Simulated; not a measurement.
# SrTePd3: a trial structure relaxed, part 2 of 2

Where does this trial cell of SrTePd3 go when cell and atoms are let free?

DFT PBE, scalar-relativistic, plane waves, PAW. The steps go on from the part before.

## (4) Full relaxation

The end of the coarse run is made exact in the group found at a tolerance of 0.06 Å and reduced to its primitive cell.

input.yaml

```yaml
crystal:
  lattice:
    - [5.1215017696, 0.0, 0.0]
    - [0.0, 5.1215017696, 0.0]
    - [0.0, 0.0, 5.1215017696]
  atoms:
    - { symbol: Sr, position: [0.5, 0.5, 0.5] }
    - { symbol: Te, position: [0.0, 0.0, 0.0] }
    - { symbol: Pd, position: [0.5, 0.0, 0.5] }
    - { symbol: Pd, position: [0.0, 0.5, 0.5] }
    - { symbol: Pd, position: [0.5, 0.5, 0.0] }
basis:
  ecutwfc: 420
kpoints:
  mp_grid: { grid: [8, 8, 8] }
hamiltonian:
  xc: pbe
scf:
  occupations: { method: gaussian, width: 0.1 }
output:
  forces: true
  stress: true
  eigenvalues: true
  write_density: true
  write_potential: true
  elf: true
  volumetric_format: npy
relax:
  adjacent_minimum: "off"
  f_tol: 0.01
  max_steps: 80
  cell: { stress_tol: 0.05 }
```

Started as:

```
$ dft run input.yaml --threads 1 --pin off --max-ram 2048MiB --backend cpu --events-out ev --progress --plain --runs-dir out
```

The log of the run:

```text
Warning: RAYON_NUM_THREADS=1 ignored (pool sized by the plan → 1); use --threads N
Engine: dft, aarch64-unknown-linux-gnu
Pseudopotentials: kind: paw
Pseudopotential: Sr, paw, valence charge 10, recommended cutoff 420 eV (normal), Sr.paw
Pseudopotential: Te, paw, valence charge 16, recommended cutoff 420 eV (normal), Te.paw
Pseudopotential: Pd, paw, valence charge 18, recommended cutoff 420 eV (normal), Pd.paw
Functional definition: PBE
  parameter kappa = 0.804
  parameter beta = 0.06672455060314922
  exchange = pbe_x(kappa = kappa, mu = beta*pi^2/3)
  correlation = pbe_c(beta = beta)
Crystal: 5 atoms, lattice volume = 134.336 Å³
Basis set: ecut = 420 eV, 2601 PW (Γ), exchange–correlation on 72×72×72 points (8 copies of the dense FFT grid, shifted against one another)
Bands: 48, of which v1, the nominal top of the filled ones, is band 40 counted from 1 (39 counted from 0)
Symmetry: 48 space group operations
Space group: Pm-3m (ITA 221), of the structure as read, at distance tolerance 5.1e-5 Å
k-points: 35 of 512
Non-local potential: Sr, projectors of the file, l = 0: 3, l = 1: 2, l = 2: 2
Non-local potential: Te, projectors of the file, l = 0: 2, l = 1: 2, l = 2: 2, l = 3: 2
Non-local potential: Pd, projectors of the file, l = 0: 2, l = 1: 2, l = 2: 2, l = 3: 1
PAW form: soft (Blöchl's): semilocal exchange-correlation on the pseudo side does not see the compensation charge
PAW one-centre angular grid: Sr, 110 points (default); XC on 64 Gauss nodes
PAW one-centre angular grid: Te, 590 points (default); XC on 64 Gauss nodes
PAW one-centre angular grid: Pd, 590 points (default); XC on 64 Gauss nodes
Initial density: superposition of atomic densities (neutral atoms: chi_scale 0, normalization atom), corrected by the library's trained network
Initial wavefunctions: pseudopotential atomic-orbital guess
Functional: x = pbe(κ = 0.804, μ = 0.2195149727645171), c = pbe(β = 0.06672455060314922)
SCF iter   1: F=—  HF=-31439.110014 eV  |F-HF|=—  |Δ(HF+E_count)|=         —  Δρ=5.99e-3  dr2=6.94e-2  ethr=1.77e-3  ⟨swp⟩=8.2  Hψ=7681  notcnv=0  defer=9
preconditioner: auto → Kerker (q_TF=auto, 2.503 Å⁻¹)  [metal: Δε(μ)=0.038 eV  Ē_g=7.497 eV  σ=0.100 eV  W_gap=0.21  n_scr=32 (ndim 8)  ℏωp=21.3 eV  f_vac=0.010  D(μ)=1.99/eV (n_scr^D=6)]
SCF iter   2: F=—  HF=-31439.103335 eV  |F-HF|=—  |Δ(HF+E_count)|=   6.68e-3  Δρ=2.73e-3  dr2=1.75e-2  ethr=8.67e-5  ⟨swp⟩=2.3  Hψ=2545  notcnv=0  defer=9
SCF iter   3: F=—  HF=-31439.100751 eV  |F-HF|=—  |Δ(HF+E_count)|=   2.58e-3  Δρ=1.20e-3  dr2=5.33e-3  ethr=2.19e-5  ⟨swp⟩=1.6  Hψ=1753  notcnv=0  defer=9
SCF iter   4: F=—  HF=-31439.099665 eV  |F-HF|=—  |Δ(HF+E_count)|=   1.09e-3  Δρ=4.71e-4  dr2=7.21e-4  ethr=6.66e-6  ⟨swp⟩=1.9  Hψ=1958  notcnv=0  defer=9
SCF iter   5: F=—  HF=-31439.099570 eV  |F-HF|=—  |Δ(HF+E_count)|=   9.48e-5  Δρ=1.68e-4  dr2=6.51e-5  ethr=9.01e-7  ⟨swp⟩=2.0  Hψ=2197  notcnv=0  defer=9
SCF iter   6: F=—  HF=-31439.099575 eV  |F-HF|=—  |Δ(HF+E_count)|=   5.14e-6  Δρ=7.14e-5  dr2=8.52e-6  ethr=8.14e-8  ⟨swp⟩=2.0  Hψ=2577  notcnv=0  defer=9
SCF iter   7: F=—  HF=-31439.099578 eV  |F-HF|=—  |Δ(HF+E_count)|=   3.00e-6  Δρ=1.90e-5  dr2=5.89e-7  ethr=1.06e-8  ⟨swp⟩=2.0  Hψ=2257  notcnv=0  defer=9
SCF iter   8: F=-31439.099578 eV  HF=-31439.099578 eV  |F-HF|=4.08e-8  |Δ(HF+E_count)|=   4.13e-7  Δρ=5.77e-6  dr2=6.08e-8  ethr=1.25e-10  ⟨swp⟩=16.5  Hψ=14213  notcnv=0
SCF 1 converged in 8 iterations: F = -31439.099578 eV  dr2 = 6.08e-8
relax step   1: F+E_penalty+E_count = -31439.09957835 eV  Δ(F+E_penalty+E_count) = +0.000e0 eV  max|allowed force component| = 2.749e-28 eV/Å  Δτ_max = 0.0000 Å  P = +0.393 GPa  Ω = 134.336 Å³  (8 SCF iters, dr2 threshold 1.00e-7 eV, accepted)
Crystal: 5 atoms, lattice volume = 135.452 Å³
Initial density: handed on by an earlier stage of this run
Initial wavefunctions: those handed on with the density
iter 1 solved again at ethr=1.51e-6 eV; its pass at ethr=3.10e-3 eV (dr2=1.21e-3 eV) is discarded
SCF iter   1: F=—  HF=-31439.101415 eV  |F-HF|=—  |Δ(HF+E_count)|=         —  Δρ=7.75e-4  dr2=1.71e-3  ethr=1.51e-6  ⟨swp⟩=2.1  Hψ=7034  notcnv=0
preconditioner: auto → Kerker (q_TF=auto, 2.499 Å⁻¹)  [metal: Δε(μ)=0.028 eV  Ē_g=7.455 eV  σ=0.100 eV  W_gap=0.15  n_scr=32 (ndim 8)  ℏωp=21.2 eV  f_vac=0.004  D(μ)=1.94/eV (n_scr^D=6)]
SCF iter   2: F=—  HF=-31439.101103 eV  |F-HF|=—  |Δ(HF+E_count)|=   3.12e-4  Δρ=3.72e-4  dr2=4.01e-4  ethr=1.51e-6  ⟨swp⟩=2.0  Hψ=2204  notcnv=0
SCF iter   3: F=—  HF=-31439.101031 eV  |F-HF|=—  |Δ(HF+E_count)|=   7.20e-5  Δρ=1.83e-4  dr2=1.48e-4  ethr=5.01e-7  ⟨swp⟩=1.0  Hψ=1680  notcnv=0
SCF iter   4: F=—  HF=-31439.100995 eV  |F-HF|=—  |Δ(HF+E_count)|=   3.58e-5  Δρ=6.51e-5  dr2=1.02e-5  ethr=1.85e-7  ⟨swp⟩=2.0  Hψ=2100  notcnv=0
SCF iter   5: F=—  HF=-31439.100993 eV  |F-HF|=—  |Δ(HF+E_count)|=   2.03e-6  Δρ=2.79e-5  dr2=1.25e-6  ethr=1.27e-8  ⟨swp⟩=2.0  Hψ=2314  notcnv=0
SCF iter   6: F=-31439.100993 eV  HF=-31439.100993 eV  |F-HF|=2.07e-9  |Δ(HF+E_count)|=   7.83e-8  Δρ=5.91e-6  dr2=9.38e-8  ethr=4.82e-10  ⟨swp⟩=13.0  Hψ=13948  notcnv=0
SCF 2 converged in 6 iterations: F = -31439.100993 eV  dr2 = 9.38e-8
relax step   2: F+E_penalty+E_count = -31439.10099294 eV  Δ(F+E_penalty+E_count) = -1.415e-3 eV  max|allowed force component| = 2.475e-28 eV/Å  Δτ_max = 0.0000 Å  P = +0.079 GPa  Ω = 135.452 Å³  energy of the carried Pulay correction = -2.185e-4 eV  (6 SCF iters, dr2 threshold 3.86e-7 eV, accepted)
Crystal: 5 atoms, lattice volume = 135.736 Å³
iter 1 solved again at ethr=1.00e-7 eV; its pass at ethr=3.10e-3 eV (dr2=8.03e-5 eV) is discarded
SCF iter   1: F=—  HF=-31439.101031 eV  |F-HF|=—  |Δ(HF+E_count)|=         —  Δρ=1.96e-4  dr2=1.11e-4  ethr=1.00e-7  ⟨swp⟩=2.1  Hψ=6875  notcnv=0
preconditioner: auto → Kerker (q_TF=auto, 2.498 Å⁻¹)  [metal: Δε(μ)=0.035 eV  Ē_g=7.443 eV  σ=0.100 eV  W_gap=0.19  n_scr=32 (ndim 8)  ℏωp=21.1 eV  f_vac=0.004  D(μ)=1.94/eV (n_scr^D=6)]
SCF iter   2: F=—  HF=-31439.101014 eV  |F-HF|=—  |Δ(HF+E_count)|=   1.73e-5  Δρ=9.39e-5  dr2=2.69e-5  ethr=1.00e-7  ⟨swp⟩=2.0  Hψ=2185  notcnv=0
SCF iter   3: F=—  HF=-31439.101014 eV  |F-HF|=—  |Δ(HF+E_count)|=   2.53e-7  Δρ=4.66e-5  dr2=9.72e-6  ethr=3.37e-8  ⟨swp⟩=2.0  Hψ=2267  notcnv=0
SCF iter   4: F=—  HF=-31439.101009 eV  |F-HF|=—  |Δ(HF+E_count)|=   5.04e-6  Δρ=1.54e-5  dr2=6.54e-7  ethr=1.22e-8  ⟨swp⟩=2.0  Hψ=1996  notcnv=0
SCF iter   5: F=—  HF=-31439.101009 eV  |F-HF|=—  |Δ(HF+E_count)|=   1.27e-7  Δρ=5.24e-6  dr2=6.01e-8  ethr=8.17e-10  ⟨swp⟩=2.0  Hψ=2270  notcnv=0
SCF iter   6: F=-31439.101009 eV  HF=-31439.101009 eV  |F-HF|=1.68e-9  |Δ(HF+E_count)|=   1.78e-9  Δρ=1.56e-6  dr2=5.47e-9  ethr=1.95e-11  ⟨swp⟩=9.9  Hψ=11441  notcnv=0
SCF 3 converged in 6 iterations: F = -31439.101009 eV  dr2 = 5.47e-9
relax step   3: F+E_penalty+E_count = -31439.10100862 eV  Δ(F+E_penalty+E_count) = -1.568e-5 eV  max|allowed force component| = 3.203e-29 eV/Å  Δτ_max = 0.0000 Å  P = +0.001 GPa  Ω = 135.736 Å³  energy of the carried Pulay correction = -2.739e-4 eV  (6 SCF iters, dr2 threshold 1.56e-8 eV, accepted)
Initial wavefunctions: pseudopotential atomic-orbital guess (no wavefunctions were taken with the density)
iter 1 solved again at ethr=4.86e-7 eV; its pass at ethr=3.10e-3 eV (dr2=3.89e-4 eV) is discarded
SCF iter   1: F=—  HF=-31439.101253 eV  |F-HF|=—  |Δ(HF+E_count)|=         —  Δρ=3.00e-5  dr2=1.03e-7  ethr=4.86e-7  ⟨swp⟩=3.7  Hψ=12067  notcnv=0
eigensolver tolerance schedule: the retry pair's looser diagonalisation over-reported the residual by 3790.25 of it (diagonalisation noise at 1.47 of the residual, at the tolerance the schedule requests for it); recorded, not acted on — ethr = c·dr2/N_el stays at c = 1.0e-1
preconditioner: auto → Kerker (q_TF=auto, 2.498 Å⁻¹)  [metal: Δε(μ)=0.038 eV  Ē_g=7.442 eV  σ=0.100 eV  W_gap=0.21  n_scr=32 (ndim 8)  ℏωp=21.1 eV  f_vac=0.004  D(μ)=1.93/eV (n_scr^D=6)]
SCF iter   2: F=—  HF=-31439.101267 eV  |F-HF|=—  |Δ(HF+E_count)|=   1.41e-5  Δρ=1.53e-5  dr2=4.00e-8  ethr=1.28e-10  ⟨swp⟩=4.1  Hψ=4856  notcnv=0
SCF iter   3: F=—  HF=-31439.101269 eV  |F-HF|=—  |Δ(HF+E_count)|=   2.34e-6  Δρ=5.62e-6  dr2=4.59e-9  ethr=5.00e-11  ⟨swp⟩=2.3  Hψ=2161  notcnv=0
SCF iter   4: F=—  HF=-31439.101269 eV  |F-HF|=—  |Δ(HF+E_count)|=   3.51e-7  Δρ=5.29e-7  dr2=4.59e-10  ethr=5.73e-12  ⟨swp⟩=2.0  Hψ=2972  notcnv=0
SCF iter   5: F=—  HF=-31439.101269 eV  |F-HF|=—  |Δ(HF+E_count)|=  5.28e-10  Δρ=2.68e-7  dr2=1.96e-10  ethr=1.00e-12  ⟨swp⟩=1.8  Hψ=1720  notcnv=0
SCF iter   6: F=-31439.101269 eV  HF=-31439.101269 eV  |F-HF|=0.00e0  |Δ(HF+E_count)|=  8.37e-11  Δρ=9.53e-8  dr2=2.04e-11  ethr=1.00e-12  ⟨swp⟩=7.1  Hψ=9295  notcnv=0
SCF 4 converged in 6 iterations: F = -31439.101269 eV  dr2 = 2.04e-11
relax step   4: F+E_penalty+E_count = -31439.10126945 eV  Δ(F+E_penalty+E_count) = -2.608e-4 eV  max|allowed force component| = 1.864e-29 eV/Å  Δτ_max = 0.0000 Å  P = -0.002 GPa  Ω = 135.736 Å³  stress off target by 1.54e-3 GPa  SCF on the basis re-selected at this cell (its energy is not comparable with the rows above)  (6 SCF iters)
basis re-selected at this cell: Δ(F+E_penalty+E_count) = -2.608e-4 eV, ΔP = -0.003 GPa vs the last step (what re-selecting the basis moved, of the pressure what is left beyond the Pulay correction that the steps carried, after the strain that the cell walked since its last selection, with what the two solves' SCF thresholds leave and, on support functions, any second-order correction that the steps lacked; it is no measure of the basis error at this ecutwfc). This SCF's stress stands 1.54e-3 GPa from its target on what of the cell is left free (relax.cell.stress_tol is 5.00e-2 GPa) and its largest allowed force component is 1.86e-29 eV/Å (relax.f_tol is 1.00e-2 eV/Å): within both
SCF converged after 6 iterations
Free energy (F): -31439.101269 eV
Harris-Foulkes:  -31439.101269 eV  (|F-HF|=0.00e0)
Internal energy: -31439.091604 eV  (E = F + TS)
E sigma→0 (E₀):  -31439.096437 eV
Entropy (-TS):   -0.009665 eV (-1.933 meV/atom)
Fermi energy:    9.514818 eV
--- Per-component energies (eV) ---
  E_band       = -1242.433902
  E_kinetic    = 1982.167047
  E_local      = -10096.924355  (includes V_loc(G=0)·N_el)
  E_nonlocal   = 554.013957
  E_hartree    = 4318.065771
  E_xc         = -799.012946
  E_vxc        = -894.455429  (∫ρ·V_xc dr)
  E_paw        = -18617.376785  (= ΣΔE_a)
  E_vpaw       = -1423.367100  (= ΣTr[D̂ρ^β])
  E_aug_tail   = 0.000502  (compensation charges beyond the density's cutoff)
  E_ewald      = -8780.024796
  E_smearing   = -0.009665  (= −TS)
  E_closure    = -0.000000  (closes the sum)
  Σ components = -31439.101269   (vs F -31439.101269, Δ=0.00e0)
--- Forces (eV/Å), atoms counted from 1 ---
  atom   1  Sr     0.00000000    -0.00000000    -0.00000000
  atom   2  Te     0.00000000    -0.00000000     0.00000000
  atom   3  Pd    -0.00000000    -0.00000000     0.00000000
  atom   4  Pd    -0.00000000     0.00000000    -0.00000000
  atom   5  Pd    -0.00000000    -0.00000000     0.00000000
  max |Σ_I F_I| component: 3.30e-29 eV/Å
--- Stress (GPa, compression-positive) ---
       -0.001542       0.000000       0.000000
        0.000000      -0.001542       0.000000
        0.000000       0.000000      -0.001542
  P = ⅓ Tr σ = -0.0015 GPa (-0.015 kbar)
--- Band table (eV; the first three rows and the last of 35) ---
  k-point 0: bands = ["-73.7030", "-73.7021", "-73.7021", "-39.7876", "-39.7876", "-39.7876", "-39.3892", "-39.3892", "-39.3892", "-39.3881", "-39.3881", "-39.3881", "-27.1543", "-27.1543", "-27.1533", "-27.1533", "-27.1533", "-24.7859", "-7.0242", "-7.0242", "-7.0242", "-0.8253", "6.4433", "6.4433", "6.4433", "6.6735", "6.6735", "6.9032", "7.5313", "7.5313", "7.8929", "8.1431", "8.1431", "8.1431", "8.1590", "8.1590", "8.1590", "8.2885", "8.2885", "8.2885", "8.6540", "11.2735", "11.2735", "14.7358", "14.7358", "14.7358", "16.3022", "16.3022"]
  k-point 1: bands = ["-73.7029", "-73.7021", "-73.7021", "-39.7878", "-39.7876", "-39.7876", "-39.3893", "-39.3892", "-39.3892", "-39.3881", "-39.3881", "-39.3881", "-27.1543", "-27.1543", "-27.1533", "-27.1533", "-27.1533", "-24.7830", "-7.0595", "-7.0257", "-7.0257", "-0.8085", "6.4521", "6.4857", "6.4857", "6.6775", "6.7494", "6.8948", "7.3214", "7.5737", "7.7018", "7.8483", "7.8483", "8.1320", "8.2197", "8.2197", "8.2885", "8.5550", "8.5550", "8.6262", "8.6856", "11.2914", "11.3738", "14.5594", "14.5894", "14.5894", "15.5635", "15.5635"]
  k-point 2: bands = ["-73.7028", "-73.7022", "-73.7021", "-39.7883", "-39.7876", "-39.7876", "-39.3893", "-39.3891", "-39.3891", "-39.3882", "-39.3882", "-39.3881", "-27.1543", "-27.1542", "-27.1533", "-27.1533", "-27.1533", "-24.7761", "-7.1432", "-7.0291", "-7.0291", "-0.7674", "6.4222", "6.4737", "6.5915", "6.5915", "6.6865", "6.9437", "7.4960", "7.6503", "7.6503", "7.6912", "7.7777", "8.0977", "8.0977", "8.1045", "8.2887", "8.5455", "8.9648", "8.9648", "9.2028", "11.3416", "11.6288", "14.1576", "14.1927", "14.1927", "14.8728", "14.8907"]
  k-point 34: bands = ["-73.7024", "-73.7024", "-73.7024", "-39.8049", "-39.7809", "-39.7809", "-39.3930", "-39.3930", "-39.3930", "-39.3845", "-39.3845", "-39.3845", "-27.1541", "-27.1541", "-27.1533", "-27.1533", "-27.1533", "-24.7271", "-7.2758", "-7.2758", "-7.2758", "-0.6099", "7.2171", "7.2171", "7.2171", "7.2598", "7.2598", "7.2598", "7.5561", "7.5561", "7.5561", "7.9250", "8.1726", "8.1726", "8.1726", "8.3200", "8.3200", "8.4648", "8.4648", "8.4648", "11.1526", "11.1526", "11.1526", "11.5385", "12.9945", "12.9945", "12.9945", "13.7569"]
--- Relaxed structure (3 steps of the walk, 3 accepted, 1 SCFs on fresh bases) ---
  F+E_penalty+E_count = -31439.10126945 eV   max|allowed force component| = 1.864e-29 eV/Å   (the final SCF, on the basis selected at the relaxed cell)
  cell:  # Å, volume = 135.7357 Å³
    - [5.139229221171112, 2.8888949165808538e-34, 9.62964972193618e-35]
    - [2.8888949165808538e-34, 5.139229221171112, -1.1234591342258874e-34]
    - [1.6049416203226964e-34, -1.1234591342258874e-34, 5.139229221171112]
  atoms:
    - { symbol: Sr, position: [0.5, 0.5, 0.5] }
    - { symbol: Te, position: [-1.1908183245674458e-35, 6.267464866512389e-36, 8.147704326789418e-36] }
    - { symbol: Pd, position: [0.5, 3.2904190552109694e-35, 0.5] }
    - { symbol: Pd, position: [3.509780325630357e-35, 0.5, 0.5] }
    - { symbol: Pd, position: [0.5, 0.5, -2.789021865725173e-35] }
```

Wall time 51 s (1 thread of Arm Neoverse V2, shared host); peak memory 0.49 GiB.

Step by step:

| step | energy from step 1 (eV/cell) | largest force component (eV/Å) | pressure (GPa) | volume (Å³) |
| --- | --- | --- | --- | --- |
| 1 | 0.0000 | 0.0000 | 0.39 | 134.34 |
| 2 | -0.0014 | 0.0000 | 0.08 | 135.45 |
| 3 | -0.0014 | 0.0000 | 0.00 | 135.74 |
| 4 | -0.0017 | 0.0000 | 0.00 | 135.74 |

Step 1 is the start. Step 4 repeats the geometry before it on a plane-wave basis chosen anew for that cell, so its energy need not be comparable with the rows above.

|  | before | after | change |
| --- | --- | --- | --- |
| a (Å) | 5.122 | 5.139 | +0.3 % |
| b (Å) | 5.122 | 5.139 | +0.3 % |
| c (Å) | 5.122 | 5.139 | +0.3 % |
| volume (Å³/atom) | 26.87 | 27.15 | +1.0 % |
| shortest distance (Å) | 2.561 | 2.570 | +0.3 % |
| space group (0.01 Å) | Pm-3m | Pm-3m | same |

The run keeps the 48 symmetry operations of the start, so it could not have lowered the symmetry.

Density in a lattice plane of the grid's cell (edges 5.14 and 5.14 Å, at 0.500 of the third edge), which holds Sr and Pd.

Values in e/Å³, 12 rows by 12 columns:
```
 0.03  0.03  0.05  0.15  0.89  5.70  9.75  5.70  0.89  0.15  0.05  0.03
 0.05  0.05  0.06  0.10  0.30  0.97  1.74  0.97  0.30  0.10  0.06  0.05
 0.19  0.15  0.10  0.09  0.15  0.30  0.41  0.30  0.15  0.09  0.10  0.15
 1.62  0.89  0.30  0.15  0.27  0.78  1.20  0.78  0.27  0.15  0.30  0.89
10.00  5.70  0.97  0.30  0.78  2.29  2.64  2.29  0.78  0.30  0.97  5.70
13.84  9.75  1.74  0.41  1.20  2.64  1.09  2.64  1.20  0.41  1.74  9.75
10.00  5.70  0.97  0.30  0.78  2.29  2.64  2.29  0.78  0.30  0.97  5.70
 1.62  0.89  0.30  0.15  0.27  0.78  1.20  0.78  0.27  0.15  0.30  0.89
 0.19  0.15  0.10  0.09  0.15  0.30  0.41  0.30  0.15  0.09  0.10  0.15
 0.05  0.05  0.06  0.10  0.30  0.97  1.74  0.97  0.30  0.10  0.06  0.05
 0.03  0.03  0.05  0.15  0.89  5.70  9.75  5.70  0.89  0.15  0.05  0.03
 0.03  0.03  0.05  0.19  1.62 10.00 13.84 10.00  1.62  0.19  0.05  0.03
```
Columns run along the first of these edges and rows up along the second, over one cell in 12 and 12 even steps from the bottom left corner. Atoms in the plane (fractional): Sr at (0.50, 0.50), Pd at (0.00, 0.50), Pd at (0.50, 1.00).

ELF in the same plane.

Ten even steps from ' ' (0.00) to '@' (0.83):
```
        ......::==****==--==****==::......      
        ......::--++**********++--::......      
    ..........::::==++++**++++==::::..........  
................::::----------::::..............
......................::::::....................
----::::::........::==++++++==::........::::::--
**++==----::....--**@@@@@@@@@@**--....::----==++
******++==::..::**@@@@@@%%@@@@@@**::..::==++****
====****++--::==%%@@%%==::==%%@@%%==::--++****==
::--++**++--::==%%@@##..  ..##@@%%==::--++**++--
====****++--::==%%@@%%==::==%%@@%%==::--++****==
******++==::..::**@@@@@@%%@@@@@@**::..::==++****
**++==----::....--**@@@@@@@@@@**--....::----==++
----::::::........::==++++++==::........::::::--
......................::::::....................
................::::----------::::..............
    ..........::::==++++**++++==::::..........  
        ......::--++**********++--::......      
        ......::==****==--==****==::......      
        ......--++**++--::--++**++--......      
```
Columns run along the first of these edges and rows up along the second, over one cell in 24 and 20 even steps from the bottom left corner. Atoms in the plane (fractional): Sr at (0.50, 0.50), Pd at (0.00, 0.50), Pd at (0.50, 1.00).

Both are smooth fields of the valence electrons: close to the nuclei they are not physical.

Maxima of ELF outside the ion cores: 0.64 beside Te, off the lines to its neighbours, 1.3 Å from Te.

## (5) Outcome

What follows sums up all 2 parts. Changes of volume or cell count from the first structure of part 1.

| quantity | value |
| --- | --- |
| symmetry at the end (tolerance 0.05 Å) | space group Pm-3m (No. 221) |
| conventional cell | a = 5.139 Å, b = 5.139 Å, c = 5.139 Å, α = 90.00°, β = 90.00°, γ = 90.00° |
| volume | 27.15 Å³/atom |
| energy over the elements | +0.73 eV/atom |
| gap on the mesh | none (metal) |

In words: The space group Pm-3m (No. 221) is kept, and the volume per atom grows by 18.9 % from the first guess. With a positive formation energy it can't be a ground state. No finished test with a distortion of lower symmetry is shown, so the end may be a saddle point. The runs treat Te without spin-orbit coupling.
